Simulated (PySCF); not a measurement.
**RbCl (SMILES [Cl][Rb]): BCCD(T)/STO-3G**

What is the energy change on altering one bond length of RbCl at BCCD(T)/STO-3G? Input form: a Python script.

The results are computed with PySCF 2.14.0.

9 further runs of the same task are left out: 9 set aside as unsound or not needed.

### Step 1. The system as given

RbCl has 2 atoms, charge 0, and is taken as a singlet. As SMILES, `[Cl][Rb]`. Geometry: a GFN2-xTB relaxation, a rough one for these elements and not checked as a minimum.

Bond lengths: Cl1–Rb2 2.715 Å.

### Step 2. The energy at BCCD(T)/STO-3G

The input, calc.py:

```python
from pyscf import gto, cc
from pyscf.cc.bccd import bccd_kernel_

mol = gto.M(
    atom=[
    ('Cl', (0.000000, 0.000000, 0.000000)),
    ('Rb', (0.000000, 0.000000, 2.714820)),
],
    verbose=4,
    max_memory=1860,
    charge=0,
    basis='sto-3g',
)

hf = mol.RHF()
hf.conv_tol = 1e-10
hf.kernel()
if not hf.converged:
    hf = hf.newton().run(hf.mo_coeff, hf.mo_occ)

mycc = cc.CCSD(hf, frozen=19).run()
mycc = bccd_kernel_(mycc, diis=True)
e_t = mycc.ccsd_t()
etot = mycc.e_tot + e_t
print('E(%s) = %.9f' % ('BCCD(T)', etot))
```

Run with:

```sh
$ OMP_NUM_THREADS=1 python calc.py
```

The log of the run:

```text
PySCF version 2.14.0

[INPUT] num. atoms = 2
[INPUT] num. electrons = 54
[INPUT] charge = 0
[INPUT] spin (= nelec alpha-beta = 2S) = 0
[INPUT] symmetry False subgroup None
[INPUT] Mole.unit = angstrom
[INPUT] Symbol           X                Y                Z      unit          X                Y                Z       unit  Magmom
[INPUT]  1 Cl     0.000000000000   0.000000000000   0.000000000000 AA    0.000000000000   0.000000000000   0.000000000000 Bohr   0.0
[INPUT]  2 Rb     0.000000000000   0.000000000000   2.714820000000 AA    0.000000000000   0.000000000000   5.130266277492 Bohr   0.0

nuclear repulsion = 122.605721804274
number of shells = 15
number of NR pGTOs = 93
number of NR cGTOs = 31
basis = sto-3g
ecp = {}

[... 33 lines left out ...]
converged SCF energy = -3362.33799344275
[... 12 lines left out ...]
Init t2, MP2 energy = -3362.35656739098  E_corr(MP2) -0.0185739482245616
[... 9 lines left out ...]
CCSD converged
[... 22 lines left out ...]
CCSD converged
[... 21 lines left out ...]
CCSD converged
[... 3 lines left out ...]
******** <class 'pyscf.cc.ccsd.CCSD'> ********
CC2 = 0
CCSD nocc = 8, nmo = 12
frozen orbitals 19
max_cycle = 50
direct = 0
conv_tol = 1e-07
conv_tol_normt = 1e-05
diis_space = 6
diis_start_cycle = 0
diis_start_energy_diff = 1e+09
Init E_corr(CCSD) = -0.0220751363961042
cycle = 1  E_corr(CCSD) = -0.0220631335893694  dE = 1.20028067e-05  norm(t1,t2) = 0.000367485
cycle = 2  E_corr(CCSD) = -0.0220664198837523  dE = -3.28629438e-06  norm(t1,t2) = 5.09521e-05
cycle = 3  E_corr(CCSD) = -0.0220678924269224  dE = -1.47254317e-06  norm(t1,t2) = 1.24593e-05
cycle = 4  E_corr(CCSD) = -0.022067938575339  dE = -4.61484166e-08  norm(t1,t2) = 2.44689e-06
CCSD converged
E(CCSD) = -3362.359649439638  E_corr = -0.02206793857533904
BCC iter:    2  E:   -3362.359649439638  dE:   -1.547e-06  |t1|:    7.134e-05

******** <class 'pyscf.cc.ccsd.CCSD'> ********
CC2 = 0
CCSD nocc = 8, nmo = 12
frozen orbitals 19
max_cycle = 50
direct = 0
conv_tol = 1e-07
conv_tol_normt = 1e-05
diis_space = 6
diis_start_cycle = 0
diis_start_energy_diff = 1e+09
Init E_corr(CCSD) = -0.0220690135846226
cycle = 1  E_corr(CCSD) = -0.0220708900682686  dE = -1.87648365e-06  norm(t1,t2) = 5.87339e-05
cycle = 2  E_corr(CCSD) = -0.0220703299170762  dE = 5.60151192e-07  norm(t1,t2) = 9.11194e-06
cycle = 3  E_corr(CCSD) = -0.0220701241748197  dE = 2.05742256e-07  norm(t1,t2) = 2.40422e-06
cycle = 4  E_corr(CCSD) = -0.0220701235527204  dE = 6.22099393e-10  norm(t1,t2) = 3.96431e-07
CCSD converged
E(CCSD) = -3362.359649213397  E_corr = -0.02207012355272035
BCC iter:    3  E:   -3362.359649213397  dE:    2.262e-07  |t1|:    2.653e-06
CCSD(T) correction = -0.000348508519797499
E(BCCD(T)) = -3362.359997722
```

Wall time 1.3 s (1 thread of Arm Neoverse V1, shared host); peak memory 0.12 GiB.

### Step 3. The distorted shape

The input, input.py:

```python
from pyscf import gto, cc
from pyscf.cc.bccd import bccd_kernel_

molecule = gto.M(
    atom='''
Cl   0.000000   0.000000  -1.357380
Rb   0.000000   0.000000   2.714820
''',
    charge=0,
    max_memory=1860,
    basis='sto-3g',
    verbose=3,
)

calc0 = molecule.RHF()
calc0.conv_tol = 1e-10
calc0.kernel()
if not calc0.converged:
    calc0 = calc0.newton().run(calc0.mo_coeff, calc0.mo_occ)

mycc = cc.CCSD(calc0, frozen=19).run()
mycc = bccd_kernel_(mycc, diis=True)
e_t = mycc.ccsd_t()
etot = mycc.e_tot + e_t
print('E = %.10f Eh' % etot)
```

Run with:

```sh
$ OMP_NUM_THREADS=1 python input.py
```

The log of the run:

```text
converged SCF energy = -3362.26431402847
E(CCSD) = -3362.283380483847  E_corr = -0.01906645537416986
BCCD loop starts.

******** <class 'pyscf.cc.ccsd.CCSD'> ********
CC2 = 0
CCSD nocc = 8, nmo = 12
frozen orbitals 19
max_cycle = 50
direct = 0
conv_tol = 1e-07
conv_tol_normt = 1e-05
diis_space = 6
diis_start_cycle = 0
diis_start_energy_diff = 1e+09
Init E_corr(CCSD) = -0.0190474220924771
cycle = 1  E_corr(CCSD) = -0.0192770089222978  dE = -0.00022958683  norm(t1,t2) = 0.00862916
cycle = 2  E_corr(CCSD) = -0.0191993649763815  dE = 7.76439459e-05  norm(t1,t2) = 0.0041654
cycle = 3  E_corr(CCSD) = -0.0192040198241902  dE = -4.65484781e-06  norm(t1,t2) = 0.00289188
cycle = 4  E_corr(CCSD) = -0.0191859752822196  dE = 1.8044542e-05  norm(t1,t2) = 0.00120041
cycle = 5  E_corr(CCSD) = -0.0191841033619427  dE = 1.87192028e-06  norm(t1,t2) = 0.000465115
cycle = 6  E_corr(CCSD) = -0.0191864315195424  dE = -2.3281576e-06  norm(t1,t2) = 0.000110119
cycle = 7  E_corr(CCSD) = -0.0191870329370867  dE = -6.01417544e-07  norm(t1,t2) = 3.53445e-05
cycle = 8  E_corr(CCSD) = -0.0191870404454845  dE = -7.50839782e-09  norm(t1,t2) = 5.19413e-06
CCSD converged
E(CCSD) = -3362.283362407674  E_corr = -0.01918704044548453
BCC iter:    0  E:   -3362.283362407674  dE:    1.808e-05  |t1|:    6.744e-03

******** <class 'pyscf.cc.ccsd.CCSD'> ********
CC2 = 0
CCSD nocc = 8, nmo = 12
frozen orbitals 19
max_cycle = 50
direct = 0
conv_tol = 1e-07
conv_tol_normt = 1e-05
diis_space = 6
diis_start_cycle = 0
diis_start_energy_diff = 1e+09
Init E_corr(CCSD) = -0.0191783299341312
cycle = 1  E_corr(CCSD) = -0.0193579408412418  dE = -0.000179610907  norm(t1,t2) = 0.0057628
cycle = 2  E_corr(CCSD) = -0.0193069343890066  dE = 5.10064522e-05  norm(t1,t2) = 0.000961364
cycle = 3  E_corr(CCSD) = -0.019287984699204  dE = 1.89496898e-05  norm(t1,t2) = 0.00024523
cycle = 4  E_corr(CCSD) = -0.0192880206725429  dE = -3.59733388e-08  norm(t1,t2) = 6.40247e-05
cycle = 5  E_corr(CCSD) = -0.0192879999463218  dE = 2.0726221e-08  norm(t1,t2) = 2.66176e-05
cycle = 6  E_corr(CCSD) = -0.0192880372982428  dE = -3.7351921e-08  norm(t1,t2) = 1.01198e-05
cycle = 7  E_corr(CCSD) = -0.0192880552737945  dE = -1.79755517e-08  norm(t1,t2) = 4.94735e-06
CCSD converged
E(CCSD) = -3362.283340127887  E_corr = -0.01928805527379447
BCC iter:    1  E:   -3362.283340127887  dE:    2.228e-05  |t1|:    5.601e-04

******** <class 'pyscf.cc.ccsd.CCSD'> ********
CC2 = 0
CCSD nocc = 8, nmo = 12
frozen orbitals 19
max_cycle = 50
direct = 0
conv_tol = 1e-07
conv_tol_normt = 1e-05
diis_space = 6
diis_start_cycle = 0
diis_start_energy_diff = 1e+09
Init E_corr(CCSD) = -0.0192796017488307
cycle = 1  E_corr(CCSD) = -0.0192666180873627  dE = 1.29836615e-05  norm(t1,t2) = 0.00047491
cycle = 2  E_corr(CCSD) = -0.0192701669335097  dE = -3.54884615e-06  norm(t1,t2) = 9.71293e-05
cycle = 3  E_corr(CCSD) = -0.0192717484651504  dE = -1.58153164e-06  norm(t1,t2) = 2.99081e-05
cycle = 4  E_corr(CCSD) = -0.0192718545671893  dE = -1.06102039e-07  norm(t1,t2) = 1.94545e-05
cycle = 5  E_corr(CCSD) = -0.0192718433576723  dE = 1.1209517e-08  norm(t1,t2) = 2.7328e-06
CCSD converged
E(CCSD) = -3362.283341841933  E_corr = -0.01927184335767231
BCC iter:    2  E:   -3362.283341841933  dE:   -1.714e-06  |t1|:    8.482e-05

******** <class 'pyscf.cc.ccsd.CCSD'> ********
CC2 = 0
CCSD nocc = 8, nmo = 12
frozen orbitals 19
max_cycle = 50
direct = 0
conv_tol = 1e-07
conv_tol_normt = 1e-05
diis_space = 6
diis_start_cycle = 0
diis_start_energy_diff = 1e+09
Init E_corr(CCSD) = -0.0192732908722391
cycle = 1  E_corr(CCSD) = -0.0192758287810858  dE = -2.53790885e-06  norm(t1,t2) = 7.75519e-05
cycle = 2  E_corr(CCSD) = -0.0192750756145854  dE = 7.531665e-07  norm(t1,t2) = 1.19944e-05
cycle = 3  E_corr(CCSD) = -0.0192748002216775  dE = 2.75392908e-07  norm(t1,t2) = 3.22871e-06
cycle = 4  E_corr(CCSD) = -0.0192747871885145  dE = 1.3033163e-08  norm(t1,t2) = 1.991e-06
CCSD converged
E(CCSD) = -3362.283341501205  E_corr = -0.01927478718851451
BCC iter:    3  E:   -3362.283341501205  dE:    3.407e-07  |t1|:    7.931e-06
CCSD(T) correction = -0.000252959300329589
E = -3362.2835944605 Eh
```

It took 1.3 s on 1 thread of Arm Neoverse V1, shared host; peak memory 0.12 GiB.

### Step 4. What came out

Level: BCCD(T)/STO-3G, 19 core orbitals frozen.

| quantity | value |
| --- | --- |
| first shape: total energy | -3362.36000 Eh |
| first shape: correlation energy (19 core orbitals frozen) | -22.0 mEh |
| first shape: (T) correction | -0.35 mEh |
| distorted shape: total energy | -3362.28359 Eh |
| distorted shape: correlation energy (19 core orbitals frozen) | -19.3 mEh |
| distorted shape: (T) correction | -0.25 mEh |
| energy change with the Cl1–Rb2 bond stretched from 2.715 to 4.072 Å | 2.079 eV |

In words: With the Cl1–Rb2 bond stretched from 2.715 to 4.072 Å the energy rises by 2.08 eV (48 kcal/mol). The first shape isn't relaxed at this level, so the change isn't measured from a minimum. The minimal basis adds a large error of its own. The triples (first shape) make up 1.6 % of the correlation energy. Relativity is left out (first shape) although the molecule holds a heavy atom. The triples (distorted shape) make up 1.3 % of the correlation energy. Relativity is left out (distorted shape) although the molecule holds a heavy atom.
